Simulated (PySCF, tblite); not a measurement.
**C₄H₁₁Ge₂N: geometry, infrared bands and NMR shifts**

Aim: predict the infrared bands and NMR shifts of C₄H₁₁Ge₂N (`C=C[C@H]1[CH2][GeH2][NH][GeH2]1`).

Programs: tblite 0.8.0 and PySCF 2.14.0, with density-fitted response routines of our own. Each step states its level of theory. These are calculated values for one molecule in the gas phase, unless marked as measured. Atoms are numbered from 0 throughout.

**1. The molecule as given**

18 atoms, charge 0, multiplicity 1; geometry from: force field or distance geometry start.

Bonds of the start (Å): C0–C1 1.33, C1–C2 1.47, C2–C3 1.49, C3–Ge4 1.93, Ge4–N5 1.89, N5–Ge6 1.85, Ge6–C2 1.95, C0–H7 1.09, C0–H8 1.10, C1–H9 1.09, C2–H10 1.10, C3–H11 1.12, C3–H12 1.12, Ge4–H13 1.54, Ge4–H14 1.55, N5–H15 1.02, Ge6–H16 1.52, Ge6–H17 1.54.

**2. Geometry optimisation with GFN2-xTB**

Job settings and geometry (Å):

```
{"job": {"kind": "relax", "xc": "GFN2-xTB", "basis": "xTB"}, "charge": 0, "multiplicity": 1}
C      2.648700     0.029500    -0.192100
C      1.560800    -0.462300     0.403200
C      0.348300    -0.685800    -0.404100
C     -0.804100    -1.263900     0.343400
Ge    -1.800100     0.172700     1.164300
N     -1.785600     1.471100    -0.208600
Ge    -0.193200     1.068700    -1.052100
H      3.584700     0.230100     0.320400
H      2.597100     0.265800    -1.266500
H      1.595900    -0.702300     1.464400
H      0.589500    -1.340300    -1.254800
H     -1.489700    -1.761100    -0.391100
H     -0.503700    -2.033800     1.100000
H     -3.241600    -0.239500     1.510700
H     -1.091000     0.759400     2.411300
H     -2.618900     1.388600    -0.785500
H     -0.255900     0.999600    -2.572900
H      0.850000     2.109800    -0.601600
```

Command:

```
$ OMP_NUM_THREADS=1 python probes_run.py task.json out
```

This one command runs all jobs of the session in turn.

The log of the run:

```text
step      E/eV     max force
  0    -568.29217    1.869
  1    -568.41536    0.836
  2    -568.45886    0.663
  3    -568.48284    0.471
  4    -568.51165    0.470
  5    -568.54381    0.517
  6    -568.57067    0.623
  7    -568.59623    0.436
  8    -568.61282    0.311
  9    -568.62548    0.264
 10    -568.63449    0.203
 11    -568.64099    0.203
 12    -568.64714    0.227
 13    -568.65320    0.214
 14    -568.65828    0.210
 15    -568.66222    0.128
 16    -568.66533    0.133
 17    -568.66819    0.152
 18    -568.67141    0.156
 19    -568.67513    0.148
 20    -568.67901    0.164
 21    -568.68242    0.145
 22    -568.68497    0.113
 23    -568.68687    0.094
 24    -568.68845    0.094
 25    -568.68989    0.098
 26    -568.69111    0.091
 27    -568.69222    0.077
 28    -568.69354    0.101
 29    -568.69525    0.110
 30    -568.69708    0.100
 31    -568.69864    0.094
 32    -568.69994    0.081
 33    -568.70134    0.103
 34    -568.70295    0.107
 35    -568.70455    0.100
 36    -568.70610    0.103
 37    -568.70791    0.115
 38    -568.71048    0.166
 39    -568.71392    0.211
 40    -568.71798    0.206
 41    -568.72232    0.182
 42    -568.72698    0.254
 43    -568.73230    0.310
 44    -568.74062    0.275
 45    -568.75562    0.334
 46    -568.76204    0.207
 47    -568.76219    0.825
 48    -568.77257    0.144
 49    -568.77740    0.132
 50    -568.78615    0.488
 51    -568.78981    0.202
 52    -568.79321    0.177
 53    -568.80170    0.310
 54    -568.80472    0.259
 55    -568.80681    0.134
 56    -568.80887    0.091
 57    -568.81046    0.088
 58    -568.81213    0.087
 59    -568.81427    0.095
 60    -568.81548    0.119
 61    -568.81685    0.144
 62    -568.81878    0.149
 63    -568.82062    0.097
 64    -568.82211    0.069
 65    -568.82310    0.072
 66    -568.82387    0.072
 67    -568.82468    0.097
 68    -568.82547    0.088
 69    -568.82618    0.055
 70    -568.82654    0.060
 71    -568.82695    0.048
 72    -568.82726    0.050
 73    -568.82758    0.069
 74    -568.82794    0.076
 75    -568.82835    0.063
 76    -568.82865    0.042
 77    -568.82885    0.033
 78    -568.82899    0.032
 79    -568.82915    0.042
 80    -568.82935    0.043
 81    -568.82958    0.036
 82    -568.82982    0.036
 83    -568.83006    0.037
 84    -568.83030    0.036
 85    -568.83052    0.033
 86    -568.83069    0.028
 87    -568.83083    0.030
 88    -568.83097    0.034
 89    -568.83112    0.030
 90    -568.83127    0.028
 91    -568.83140    0.029
 92    -568.83148    0.024
 93    -568.83154    0.015
 94    -568.83158    0.016
 95    -568.83162    0.021
 96    -568.83167    0.021
 97    -568.83175    0.022
 98    -568.83184    0.024
 99    -568.83191    0.019
100    -568.83196    0.015
101    -568.83201    0.017
102    -568.83209    0.023
103    -568.83219    0.030
104    -568.83232    0.031
105    -568.83245    0.023
106    -568.83256    0.027
107    -568.83266    0.030
108    -568.83277    0.027
109    -568.83290    0.034
110    -568.83302    0.031
111    -568.83313    0.025
112    -568.83320    0.017
113    -568.83325    0.024
114    -568.83328    0.016
115    -568.83330    0.014
116    -568.83333    0.016
117    -568.83336    0.016
118    -568.83340    0.022
119    -568.83344    0.017
120    -568.83347    0.015
121    -568.83350    0.017
122    -568.83354    0.023
123    -568.83357    0.025
124    -568.83361    0.019
125    -568.83364    0.016
126    -568.83367    0.014
127    -568.83369    0.008
```

Relaxation path: (not every step is listed)

| step | energy from step 0 (eV) | largest force (eV/Å) |
| --- | --- | --- |
| 0 | 0.0000 | 1.8689 |
| 1 | -0.1232 | 0.8364 |
| 2 | -0.1667 | 0.6632 |
| 3 | -0.1907 | 0.4712 |
| 4 | -0.2195 | 0.4699 |
| 5 | -0.2516 | 0.5174 |
| 6 | -0.2785 | 0.6230 |
| 7 | -0.3041 | 0.4364 |
| 8 | -0.3207 | 0.3113 |
| 19 | -0.3830 | 0.1479 |
| 30 | -0.4049 | 0.1005 |
| 41 | -0.4301 | 0.1825 |
| 52 | -0.5010 | 0.1769 |
| 63 | -0.5284 | 0.0970 |
| 74 | -0.5358 | 0.0757 |
| 85 | -0.5383 | 0.0326 |
| 96 | -0.5395 | 0.0215 |
| 107 | -0.5405 | 0.0300 |
| 118 | -0.5412 | 0.0217 |
| 122 | -0.5414 | 0.0234 |
| 123 | -0.5414 | 0.0246 |
| 124 | -0.5414 | 0.0193 |
| 125 | -0.5415 | 0.0160 |
| 126 | -0.5415 | 0.0136 |
| 127 | -0.5415 | 0.0082 |

Distances of close pairs at the start and the end, largest changes first:

```csv
bond,before (Å),after (Å),change (Å)
Ge4–N5,1.890,1.822,-0.068
C2–Ge6,1.947,2.003,+0.056
C3–Ge4,1.931,1.980,+0.049
C2–C3,1.490,1.530,+0.040
Ge4–H14,1.550,1.516,-0.034
Ge6–H17,1.541,1.511,-0.030
N5–Ge6,1.846,1.818,-0.029
C3–H12,1.120,1.092,-0.028
```

The end geometry stands in the next job.

**3. Infrared spectrum with GFN2-xTB**

Job settings and geometry (Å):

```
{"job": {"kind": "ir", "xc": "GFN2-xTB", "basis": "xTB"}, "charge": 0, "multiplicity": 1}
C      2.796179    -0.252078     0.111146
C      1.502385    -0.129512     0.347283
C      0.418925    -0.574779    -0.572153
C     -0.668773    -1.327509     0.197317
Ge    -1.780530    -0.018410     1.182943
N     -1.571455     1.384657     0.039251
Ge    -0.433362     1.066459    -1.341945
H      3.540728     0.096346     0.806606
H      3.163900    -0.710433    -0.793534
H      1.153871     0.329560     1.267500
H      0.843093    -1.208445    -1.356943
H     -1.319242    -1.853076    -0.507652
H     -0.220856    -2.084995     0.844099
H     -3.243941    -0.372884     1.326642
H     -1.288688     0.373086     2.562005
H     -2.187047     2.178532     0.053966
H     -1.188642     0.850323    -2.647237
H      0.474698     2.259477    -1.530949
```

The log of the run:

```text
mode    cm-1     km/mol
  1      62.4      1.90
  2      68.6      4.47
  3      95.7      2.44
  4     183.5      1.61
  5     212.6     52.35
  6     250.2     25.61
  7     266.5     22.72
  8     318.5      5.40
  9     406.4     19.70
 10     429.0     16.77
 11     441.2     27.92
 12     536.1      1.04
 13     541.7     51.53
 14     553.0    101.01
 15     566.9     40.54
 16     575.9      5.78
 17     643.0     45.63
 18     691.8    310.95
 19     712.0    367.77
 20     721.2    127.48
 21     783.4     45.27
 22     826.5    280.80
 23     850.0    144.35
 24     881.2     17.15
 25     916.3      4.14
 26    1006.7     13.41
 27    1020.9     98.72
 28    1031.0      5.74
 29    1050.1      7.49
 30    1130.0      3.64
 31    1174.1     25.12
 32    1216.5      2.71
 33    1259.2      0.48
 34    1297.9      0.65
 35    1415.9      4.55
 36    1460.1      1.29
 37    1703.5     17.35
 38    1810.2    444.10
 39    1864.6    348.38
 40    1914.7    475.87
 41    1920.1    689.21
 42    2915.9     45.83
 43    2931.7     58.41
 44    2953.5     41.07
 45    3006.1     48.66
 46    3088.7     27.57
 47    3120.1     44.22
 48    3480.0      0.90
```

Which atoms move in the most intense modes:

```csv
cm⁻¹,km/mol,atoms
692,310.9,"N5 20 %, H17 16 %, C2 11 %"
712,367.8,"N5 26 %, H14 21 %, H13 20 %"
826,280.8,"H17 47 %, H16 42 %"
850,144.3,"H14 46 %, H13 45 %"
1810,444.1,H16 92 %
1865,348.4,"H14 71 %, H13 28 %"
1915,475.9,"H13 69 %, H14 27 %"
1920,689.2,H17 90 %
```

**4. Nuclear shieldings: PBE0/pcSseg-1**

Settings changed since step 3:

```diff
@@ -1,2 +1,2 @@
-{"job": {"kind": "ir", "xc": "GFN2-xTB", "basis": "xTB"}, "charge": 0, "multiplicity": 1}
+{"job": {"kind": "nmr", "xc": "PBE0", "basis": "pcSseg-1"}, "charge": 0, "multiplicity": 1}
 C      2.796179    -0.252078     0.111146
```

Level: GIAO PBE0/pcSseg-1 NMR shielding, non-relativistic, gas phase.

The log of the run:

```text
coarse grid: 67864 points
cycle   1  E = -4366.3969623705  dE = -5.683e-01  |g| = 1.301e+00  |ddm| = 4.083e+00
cycle   2  E = -4366.2703791682  dE =  1.266e-01  |g| = 1.455e+00  |ddm| = 1.500e+00
cycle   3  E = -4366.5325940572  dE = -2.622e-01  |g| = 2.371e-01  |ddm| = 1.074e+00
cycle   4  E = -4366.5433358313  dE = -1.074e-02  |g| = 8.994e-02  |ddm| = 2.441e-01
cycle   5  E = -4366.5447620012  dE = -1.426e-03  |g| = 1.221e-02  |ddm| = 8.116e-02
cycle   6  E = -4366.5447960711  dE = -3.407e-05  |g| = 4.460e-03  |ddm| = 1.596e-02
cycle   7  E = -4366.5448003119  dE = -4.241e-06  |g| = 1.287e-03  |ddm| = 4.009e-03
final grid: 140992 points
cycle   8  E = -4366.5447696209  dE =  4.961e-07  |g| = 1.997e-03  |ddm| = 3.713e-03
cycle   9  E = -4366.5447676446  dE =  1.976e-06  |g| = 3.441e-03  |ddm| = 4.490e-03
cycle  10  E = -4366.5447706133  dE = -2.969e-06  |g| = 2.292e-04  |ddm| = 2.838e-03
cycle  11  E = -4366.5447706265  dE = -1.328e-08  |g| = 4.032e-05  |ddm| = 2.889e-04
cycle  12  E = -4366.5447706267  dE = -1.883e-10  |g| = 3.920e-06  |ddm| = 2.546e-05
converged SCF energy = -4366.5447706267

GIAO shielding tensors (ppm)
atom      isotropic    diamagn.    paramagn.     s11        s22        s33       span
  0 C       70.876     251.982    -181.107    -37.626     91.915    158.338    195.964
  1 C       36.694     257.265    -220.571    -89.939     46.218    153.804    243.743
  2 C      150.134     248.157     -98.024    144.333    146.243    159.826     15.493
  3 C      168.727     248.273     -79.546    155.400    164.115    186.665     31.265
  4 Ge    1385.323    2754.989   -1369.667   1272.092   1335.499   1548.376    276.284
  5 N      284.314     328.331     -44.017    242.021    268.219    342.703    100.682
  6 Ge    1358.678    2755.590   -1396.912   1252.075   1335.360   1488.597    236.522
  7 H       26.554      29.146      -2.593     23.203     24.957     31.501      8.299
  8 H       26.377      30.957      -4.580     22.520     25.144     31.466      8.946
  9 H       25.395      32.475      -7.080     20.999     22.970     32.215     11.216
 10 H       28.920      32.947      -4.027     24.848     26.822     35.091     10.242
 11 H       30.177      30.428      -0.250     24.530     27.434     38.567     14.037
 12 H       30.359      30.010       0.348     25.055     27.789     38.232     13.176
 13 H       26.660      28.396      -1.736     19.559     21.113     39.308     19.748
 14 H       26.480      28.855      -2.375     19.784     20.755     38.901     19.117
 15 H       32.854      31.762       1.092     20.889     28.560     49.114     28.225
 16 H       26.393      29.345      -2.951     19.457     20.816     38.907     19.450
 17 H       26.835      29.286      -2.451     20.515     21.212     38.777     18.262
```

It took 57 s on 1 thread of Arm Neoverse V1, shared host; peak memory 0.94 GiB.

The references, computed at this level on geometries of the same kind, shield at (ppm): 1H TMS 31.72, 13C TMS 186.9, 15N NH3 267.7, 73Ge GeMe4 1331. Their shielding less the atom's gives the shift. The references are single molecules in the gas phase, so shifts against H2O, NH3, PH3, H3PO4 or CFCl3 are not on the usual liquid scales and can be off by tens of ppm.

```csv
atoms,environment,σ (ppm),δ (ppm)
C1,alkene CH,36.7,150.2
C0,terminal =CH2 carbon,70.9,116.0
C2,allylic sp3 CH bonded to Ge,150.1,36.8
C3,sp3 CH2 bonded to Ge,168.7,18.2
H9,hydrogen on an alkene CH,25.39,6.32
H8,hydrogen on a terminal =CH2 carbon,26.38,5.34
H16,"hydrogen on a germanium bonded to C, N, in a 5-membered ring",26.39,5.32
H14,"hydrogen on a germanium bonded to C, N, in a 5-membered ring",26.48,5.24
H7,hydrogen on a terminal =CH2 carbon,26.55,5.16
H13,"hydrogen on a germanium bonded to C, N, in a 5-membered ring",26.66,5.06
H17,"hydrogen on a germanium bonded to C, N, in a 5-membered ring",26.83,4.88
H10,hydrogen on an allylic sp3 CH bonded to Ge,28.92,2.80
H11,hydrogen on an sp3 CH2 bonded to Ge,30.18,1.54
H12,hydrogen on an sp3 CH2 bonded to Ge,30.36,1.36
H15,"hydrogen on a nitrogen bonded to 2 Ge, in a 5-membered ring",32.85,-1.14
Ge6,"germanium bonded to C, N, 2 H, in a 5-membered ring",1359,-28
Ge4,"germanium bonded to C, N, 2 H, in a 5-membered ring",1385,-54
N5,"nitrogen bonded to 2 Ge, H, in a 5-membered ring",284.3,-16.6
```

The run also stored atomic charges by several schemes (e):

```
atoms  Mulliken    IAO  Hirshfeld  ESP fit
   C0     -0.13  -0.33      -0.11    -0.50
   C1     -0.16  -0.13      -0.04    -0.07
   C2     -0.52  -0.33      -0.10    -0.04
   C3     -0.38  -0.50      -0.15    -0.42
  Ge4      0.60   0.74       0.37     0.48
   N5     -0.94  -0.88      -0.35    -0.78
  Ge6      0.70   0.75       0.37     0.41
```

Mayer bond orders: C0–C1 1.99, C1–C2 0.95, C2–C3 0.99, C3–Ge4 0.96, Ge4–N5 0.86, N5–Ge6 0.87, Ge6–C2 0.86.

Ring of atoms C2, C3, Ge4, N5, Ge6: NICS(0) -5.7, NICS(1) -2.7, NICS(1)zz -1.3 ppm (means of both faces).

**5. Summary of results**

```
                                 quantity                                                                  value
strongest single infrared mode (GFN2-xTB)                                                  1920 cm⁻¹, 689 km/mol
             zero-point energy (GFN2-xTB)                                                          80.5 kcal/mol
   13C shifts against TMS (PBE0/pcSseg-1)                                           150.2, 116.0, 36.8, 18.2 ppm
    1H shifts against TMS (PBE0/pcSseg-1)  6.32, 5.34, 5.32, 5.24, 5.16, 5.06, 4.88, 2.80, 1.54, 1.36, -1.14 ppm
73Ge shifts against GeMe4 (PBE0/pcSseg-1)                                                           -28, -54 ppm
   15N shifts against NH3 (PBE0/pcSseg-1)                                                              -16.6 ppm
```

In words: The optimisation took 127 steps and gained 0.542 eV; among the close pairs (by a distance rule), Ge4–N5 changed most, from 1.890 to 1.822 Å. All 48 modes are real, so the xTB geometry is a minimum. The strongest single mode, at 1920 cm⁻¹, moves mainly H17. GFN2-xTB is a fitted tight-binding method: band positions and strengths are rough. Its intensities can rank the bands wrongly. C1 (alkene CH) lies farthest downfield among carbon, at 150.2 ppm; as expected for a trigonal carbon in a double bond. H9 (hydrogen on an alkene CH) lies farthest downfield among hydrogen, at 6.32 ppm; olefinic region. At PBE0/pcSseg-1: Shielding is most anisotropic at Ge4 (span 276 ppm, paramagnetic term -1370 ppm). Spin-orbit coupling is left out, which matters for shieldings and couplings at and beside the heavy atoms.
